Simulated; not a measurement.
Below is the output of a Python script on the program through its Python package that makes a ladder of methods at one geometry of CH6BNO, SMILES BNCO. Write a script that gives it. Use (for the species named): BLYP, def2-SVP basis, multiplicity 1. The script varies functional: blyp, b3lyp, r2scan, hf.

```xyz
10

B    -1.1959    0.8947   -0.4828
N     0.2260    0.5483   -0.3867
C     0.3345   -0.6795    0.3812
O     1.7933   -1.0278    0.4750
H    -1.7465    1.0346   -1.5752
H    -1.8773    1.1809    0.4771
H     0.7357    1.3231    0.1394
H    -0.1678   -1.4955   -0.0854
H    -0.0142   -0.5162    1.4717
H     1.9953   -1.3137   -0.4113
```

Running `python run_methods.py` prints:
```text
functional    E (Ha)        dipole (D)   HOMO (eV)  LUMO (eV)
blyp          -196.267691     0.556      -5.242     -2.547
b3lyp         -196.352420     0.732      -6.578     -1.898
r2scan        -196.227715     0.689      -5.686     -2.308
hf            -195.164885     1.194     -10.455      2.088
```

One script that gives this output:

Script `run_methods.py`:
```python
'''One geometry of CH6BNO, method by method.'''

from pathlib import Path

import dft as az
from ase import Atoms
import numpy as np

atoms = Atoms(['B', 'N', 'C', 'O', 'H', 'H', 'H', 'H', 'H', 'H'], positions=[
    (-1.1959, 0.8947, -0.4828),
    (0.226, 0.5483, -0.3867),
    (0.3345, -0.6795, 0.3812),
    (1.7933, -1.0278, 0.475),
    (-1.7465, 1.0346, -1.5752),
    (-1.8773, 1.1809, 0.4771),
    (0.7357, 1.3231, 0.1394),
    (-0.1678, -1.4955, -0.0854),
    (-0.0142, -0.5162, 1.4717),
    (1.9953, -1.3137, -0.4113),
])
ch6bno = az.Crystal.molecule_from_ase(atoms)

model = ch6bno.calculation().basis(gaussian='def2-SVP')

print('functional    E (Ha)        dipole (D)   HOMO (eV)  LUMO (eV)')
for name in ['blyp', 'b3lyp', 'r2scan', 'hf']:
    rep = model.functional(name).forces().orbitals().run(threads=1, pin='off', runs_dir='runs').report
    lines = Path(rep['orbitals_path']).read_text().splitlines()
    field_of = lambda key: [line.split('=')[1].strip() for line in lines if line.startswith(key)]
    orbitals = [(27.211386 * float(e), s, float(n)) for e, s, n in zip(field_of('Ene='), field_of('Spin='), field_of('Occup='))]
    homo = max(e for e, _, n in orbitals if n > 0.5)
    lumo = min(e for e, _, n in orbitals if n < 0.5)
    dipole = 4.803205 * np.linalg.norm(rep['charge_distribution']['dipole_moment_e_ang'])
    print(f'{name:10s} {rep["free_energy_ev"] / 27.211386246:14.6f} {dipole:9.3f} {homo:11.3f} {lumo:10.3f}')
```

Total energies depend on the basis set; only differences at equal settings carry meaning. The geometry is a force-field or estimated start, not a minimum of this method, and the basis set is short of its limit. A lower total doesn't mark the better method: functionals have no common bound, and MP2 and coupled cluster aren't variational. b3lyp holds the VWN-RPA fit, as in Gaussian; the form of ORCA and Turbomole is b3lyp5. Levels such as HOMO and LUMO are orbital energies: with these approximate functionals they aren't the ionisation energy and electron affinity, and their gap isn't the fundamental gap. It ran for 6.8 s on 1 thread of Intel(R) Xeon(R) Platinum 8488C (Sapphire Rapids), with other jobs on the host, peak memory 0.23 GiB.
